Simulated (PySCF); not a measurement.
# C5H8O2S: a tour of settings, part 3 of 3

PySCF 2.14.0. Atoms count from 0.

## Step 6: Indirect couplings: BLYP/aug-cc-pVDZ

What the job is given:

```
{"job": {"kind": "j", "xc": "BLYP", "basis": "aug-cc-pVDZ"}, "charge": 0, "multiplicity": 1}
C     -2.006755     0.581664     0.367008
S     -1.087280    -0.802878    -0.371181
O     -0.657381    -0.401758    -1.683675
O     -1.896950    -1.987206    -0.267729
C      0.381846    -1.001109     0.699504
C      1.130476     0.302528     0.781281
C      1.574291     0.969048    -0.491645
C      2.515740     0.423079     0.215474
H     -1.368613     1.454562     0.365870
H     -2.298038     0.297473     1.369150
H     -2.881458     0.748807    -0.248696
H      0.967648    -1.781952     0.219690
H      0.013612    -1.352557     1.658636
H      0.844870     0.924327     1.626994
H      1.227400     1.468037    -1.360615
H      3.532993     0.166880     0.376007
```

Method: BLYP/aug-cc-pVDZ indirect spin-spin coupling, non-relativistic, gas phase.

Standard output:

```text
coarse grid: 14192 points
cycle   1  E = -743.3418896141  dE =  1.778e+00  |g| = 1.340e+00  |ddm| = 1.470e+01
cycle   2  E = -741.2676192536  dE =  2.074e+00  |g| = 3.387e+00  |ddm| = 9.474e+00
cycle   3  E = -743.6301565851  dE = -2.363e+00  |g| = 5.073e-01  |ddm| = 7.709e+00
cycle   4  E = -743.6903690074  dE = -6.021e-02  |g| = 2.080e-01  |ddm| = 1.735e+00
cycle   5  E = -743.7002801919  dE = -9.911e-03  |g| = 6.031e-02  |ddm| = 5.165e-01
cycle   6  E = -743.7010565958  dE = -7.764e-04  |g| = 2.338e-02  |ddm| = 1.770e-01
cycle   7  E = -743.7011702578  dE = -1.137e-04  |g| = 1.164e-02  |ddm| = 5.955e-02
cycle   8  E = -743.7012030584  dE = -3.280e-05  |g| = 2.788e-03  |ddm| = 2.632e-02
cycle   9  E = -743.7012046608  dE = -1.602e-06  |g| = 1.027e-03  |ddm| = 6.488e-03
final grid: 133184 points
cycle  10  E = -743.7259750098  dE = -5.166e-05  |g| = 1.062e-02  |ddm| = 3.444e-01
cycle  11  E = -743.7259064811  dE =  6.853e-05  |g| = 1.991e-02  |ddm| = 7.770e-02
cycle  12  E = -743.7259992550  dE = -9.277e-05  |g| = 5.048e-03  |ddm| = 4.639e-02
cycle  13  E = -743.7260043256  dE = -5.071e-06  |g| = 5.828e-04  |ddm| = 9.364e-03
cycle  14  E = -743.7260043722  dE = -4.663e-08  |g| = 4.294e-04  |ddm| = 1.795e-03
cycle  15  E = -743.7260044077  dE = -3.550e-08  |g| = 9.047e-05  |ddm| = 7.351e-04
cycle  16  E = -743.7260044095  dE = -1.743e-09  |g| = 2.468e-05  |ddm| = 2.241e-04
cycle  17  E = -743.7260044096  dE = -1.221e-10  |g| = 1.095e-05  |ddm| = 7.534e-05
converged SCF energy = -743.7260044096

Indirect spin-spin couplings (Hz)
  i      j    bonds     total        FC       PSO       DSO        SD
  0 C    1 S    1     -5.215    -4.684    -0.596     0.066         -
  0 C    2 O    2     -0.550    -1.395     0.814     0.031         -
  0 C    3 O    2     -0.388    -1.319     0.897     0.034         -
  0 C    4 C    2      5.257     5.441    -0.193     0.008         -
  0 C    5 C    3     -0.179    -0.195    -0.037     0.053         -
  0 C    8 H    1    156.657   155.114     0.630     0.913         -
  0 C    9 H    1    155.102   153.540     0.683     0.880         -
  0 C   10 H    1    158.930   157.469     0.594     0.866         -
  0 C   11 H    3      1.746     2.015     0.211    -0.480         -
  0 C   12 H    3     -0.843    -0.860    -0.029     0.046         -
  0 C   13 H    4      0.903     0.813    -0.143     0.233         -
  0 C   14 H    5      0.178     0.168    -0.036     0.047         -
  1 S    4 C    1     -3.169    -2.628    -0.615     0.074         -
  1 S    5 C    2      0.071     0.168    -0.122     0.025         -
  1 S    6 C    3      1.750     1.724     0.011     0.015         -
  1 S    7 C    3      2.066     2.052     0.022    -0.009         -
  1 S    8 H    2      0.275     0.269    -0.041     0.046         -
  1 S    9 H    2      0.656     0.699    -0.082     0.040         -
  1 S   10 H    2     -1.149    -1.121    -0.066     0.037         -
  1 S   11 H    2     -1.231    -1.234    -0.064     0.067         -
  1 S   12 H    2      0.604     0.620    -0.074     0.057         -
  1 S   13 H    3     -0.103    -0.099    -0.010     0.006         -
  1 S   14 H    4      1.273     1.299    -0.042     0.015         -
  1 S   15 H    4      1.259     1.274     0.049    -0.065         -
  2 O    4 C    2      0.509    -0.213     0.698     0.023         -
  2 O    5 C    3     -0.134    -0.110    -0.016    -0.008         -
  2 O    6 C    4     -1.173    -1.101    -0.016    -0.056         -
  2 O    7 C    4     -0.632    -0.612    -0.031     0.011         -
  2 O    8 H    3     -0.022    -0.053     0.027     0.004         -
  2 O    9 H    3     -0.978    -1.509     0.158     0.372         -
  2 O   10 H    3      0.042    -0.092     0.097     0.037         -
  2 O   11 H    3      0.116     0.048     0.065     0.003         -
  2 O   12 H    3     -0.317    -0.800     0.110     0.372         -
  2 O   14 H    5     -1.358    -1.249     0.157    -0.266         -
  2 O   15 H    5      0.188     0.159    -0.072     0.101         -
  3 O    4 C    2      0.467    -0.463     0.905     0.025         -
  3 O    5 C    3      0.061    -0.038     0.040     0.059         -
  3 O    8 H    3     -0.903    -1.467     0.192     0.372         -
  3 O    9 H    3     -0.061    -0.087     0.012     0.014         -
  3 O   10 H    3      0.103    -0.063     0.108     0.058         -
  3 O   11 H    3      0.236     0.069     0.125     0.041         -
  3 O   12 H    3     -0.092    -0.084     0.018    -0.026         -
  4 C    5 C    1     89.121    89.649    -0.822     0.294         -
  4 C    6 C    2     -0.550    -0.364    -0.209     0.022         -
  4 C    7 C    2      0.419     0.520    -0.113     0.011         -
  4 C    8 H    3     -0.836    -0.809    -0.119     0.092         -
  4 C    9 H    3     -0.676    -0.687    -0.097     0.108         -
  4 C   10 H    3      1.618     1.871     0.198    -0.451         -
  4 C   11 H    1    156.917   155.459     0.282     1.177         -
  4 C   12 H    1    147.246   145.690     0.420     1.136         -
  4 C   13 H    2     10.770    10.867    -0.078    -0.020         -
  4 C   14 H    3     -1.101    -1.014     0.102    -0.189         -
  4 C   15 H    3     -0.934    -0.928     0.176    -0.183         -
  5 C    6 C    1     35.894    36.313    -0.639     0.219         -
  5 C    7 C    1     46.291    46.680    -0.596     0.207         -
  5 C    8 H    4      0.959     0.834    -0.358     0.482         -
  5 C   10 H    4      0.649     0.733     0.145    -0.230         -
  5 C   11 H    2     -4.689    -4.776     0.050     0.037         -
  5 C   12 H    2     -1.496    -1.488    -0.027     0.019         -
  5 C   13 H    1    181.057   179.521     0.385     1.152         -
  5 C   14 H    2      0.722     0.808     0.385    -0.471         -
  5 C   15 H    2      2.209     2.318     0.421    -0.529         -
  6 C    7 C    1     95.311   100.725    -5.584     0.171         -
  6 C    8 H    5      0.270     0.119    -0.222     0.373         -
  6 C   11 H    3      0.084     0.012     0.074    -0.002         -
  6 C   12 H    3      4.539     4.828     0.128    -0.417         -
  6 C   13 H    2     -1.090    -0.965     0.129    -0.255         -
  6 C   14 H    1    286.651   286.911    -1.195     0.936         -
  6 C   15 H    2      2.523     3.301     0.103    -0.881         -
  7 C    9 H    5     -0.200    -0.062     0.096    -0.234         -
  7 C   10 H    5     -0.237    -0.087     0.155    -0.305         -
  7 C   11 H    3      3.785     3.644    -0.068     0.209         -
  7 C   12 H    3     -0.245    -0.104     0.143    -0.284         -
  7 C   13 H    2     -0.025     0.113     0.160    -0.299         -
  7 C   14 H    2      3.517     4.190     0.187    -0.860         -
  7 C   15 H    1    280.008   280.111    -0.919     0.815         -
  8 H    9 H    2     -9.847    -9.644     2.054    -2.256         -
  8 H   10 H    2    -11.516   -11.354     2.014    -2.176         -
  8 H   11 H    4     -0.610    -0.012     0.908    -1.505         -
  8 H   13 H    5      0.792     0.096    -1.440     2.135         -
  8 H   14 H    6      0.493     0.022    -0.863     1.334         -
  8 H   15 H    6     -0.225     0.038     0.565    -0.827         -
  9 H   10 H    2    -11.509   -11.335     2.086    -2.260         -
  9 H   11 H    4     -0.384     0.213     0.870    -1.468         -
  9 H   12 H    4      0.922     0.417    -0.900     1.405         -
  9 H   13 H    5      0.397     0.053    -0.561     0.906         -
  9 H   14 H    6     -0.261     0.009     0.593    -0.863         -
  9 H   15 H    6     -0.297    -0.002     0.631    -0.926         -
 10 H   11 H    4      1.635     2.588     1.121    -2.074         -
 10 H   12 H    4     -0.480     0.097     0.873    -1.449         -
 10 H   15 H    6     -0.369     0.014     0.748    -1.131         -
 11 H   12 H    2    -11.492   -11.476     1.607    -1.622         -
 11 H   13 H    3      5.045     5.723     1.628    -2.306         -
 11 H   14 H    4      0.606     0.817     0.671    -0.882         -
 12 H   13 H    3      3.585     3.217    -0.140     0.508         -
 12 H   14 H    4     -0.666    -0.090     1.157    -1.733         -
 12 H   15 H    4      0.246     0.505     0.760    -1.020         -
 13 H   14 H    3     -1.689    -1.185     1.213    -1.718         -
 13 H   15 H    3     -1.988    -1.434     1.285    -1.839         -
 14 H   15 H    3     -0.800     0.010     1.729    -2.539         -
```

Run time: 52 s. Hardware: 1 thread of Arm Neoverse V2, shared host; peak memory 0.78 GiB.

The basis is not made for couplings: without tight functions at the nuclei these values are rough.

This run: J(C6,H14) 283.3 Hz, J(C5,H13) 181.1 Hz, J(C0,H8) 156.9 Hz (means over like pairs).

## Step 7: Run by run: spin-spin couplings

Couplings (Hz), each a mean over the pairs like the one named, with basis size and wall time:

| run | C6–H14 | C5–H13 | C4–H11 | C0–H8 | C6–C7 | C4–C5 | C5–C6 | functions | time |
| --- | --- | --- | --- | --- | --- | --- | --- | --- | --- |
| wB97X-D/pcseg-1 | 209.9 | 159.5 | 141.7 | 135.4 | 74.9 | 53.8 | 21.1 | 156 | 29 s |
| BLYP/aug-cc-pVDZ | 283.3 | 181.1 | 152.1 | 156.9 | 95.3 | 89.1 | 41.1 | 260 | 52 s |

## Step 8: Outcome

The summary covers parts 1 to 3.

| quantity | value |
| --- | --- |
| 13C shifts against TMS (PBE0/pcSseg-1, means over atoms taken as alike) | 121.8, 69.0, 43.9, 11.2 ppm |
| 1H shifts against TMS (PBE0/pcSseg-1, means over atoms taken as alike) | 7.52, 2.65, 2.63, 1.64 ppm |
| 33S shifts against CS2 (PBE0/pcSseg-1) | 311 ppm |
| 17O shifts against H2O (PBE0/pcSseg-1, means over atoms taken as alike) | 223.8 ppm |
| surface potential, least and greatest | -1.86 V and 1.38 V |
| lowest singlet (PBE0/def2-SVPD) | 6.08 eV (204 nm), f = 0.003 |
| brightest single state of those computed | state 2, 6.54 eV, f = 0.052 |
| lowest triplet | 4.19 eV |
| largest coupling of the table (wB97X-D/pcseg-1) | 1J(C,H) C6–H14, 209.9 Hz |
| range of J(C6,H14), mean over like pairs | 209.9 to 283.3 Hz |
| property runs in this session | 5, of which 0 failed and 1 gave unsound results |

In words: Single values in the summary come from the first run of each kind that ended normally (PBE0/pcSseg-1; PBE0/def2-SVPD; wB97X-D/pcseg-1), which need not be the best level. The most deshielded carbon is C6, C7 (mean) (alkene CH), at 121.8 ppm: as expected for a trigonal carbon in a double bond. H14, H15 (mean) (hydrogen on an alkene CH) lies farthest downfield among hydrogen, at 7.52 ppm; olefinic region. At PBE0/pcSseg-1: The widest tensor belongs to S1: span 310 ppm, with a paramagnetic part of -859 ppm. At PBE0/pcSseg-1, counted by nearest atom on the grid, the HOMO lies on C6, C7 about 18 % each; O3 15 %, the LUMO on C6, C7 about 32 % each; H14, H15 about 11 % each. The lowest singlet, at 6.08 eV, is HOMO→LUMO 0.61, HOMO−1→LUMO 0.31 and is weak; of the 6 states computed, the strongest absorption comes from state 2 at 6.54 eV. The lowest triplet lies 1.90 eV below the lowest singlet (triplets in Tamm-Dancoff, singlets in full TDDFT). Of the pairs tabulated at wB97X-D/pcseg-1, C6–H14 (mean over like pairs) couples most strongly (209.9 Hz; Fermi contact 210.6 Hz). Couplings across rotatable bonds belong to this one conformer; where others are populated, the observed values are averages, and the simulated multiplets take (2 J gauche + J anti)/3 across rotating chain bonds. The coupling C6–H14, as a mean over pairs of its kind, runs from 209.9 Hz (wB97X-D/pcseg-1) to 283.3 Hz (BLYP/aug-cc-pVDZ). Couplings from bases without tight functions are rough.
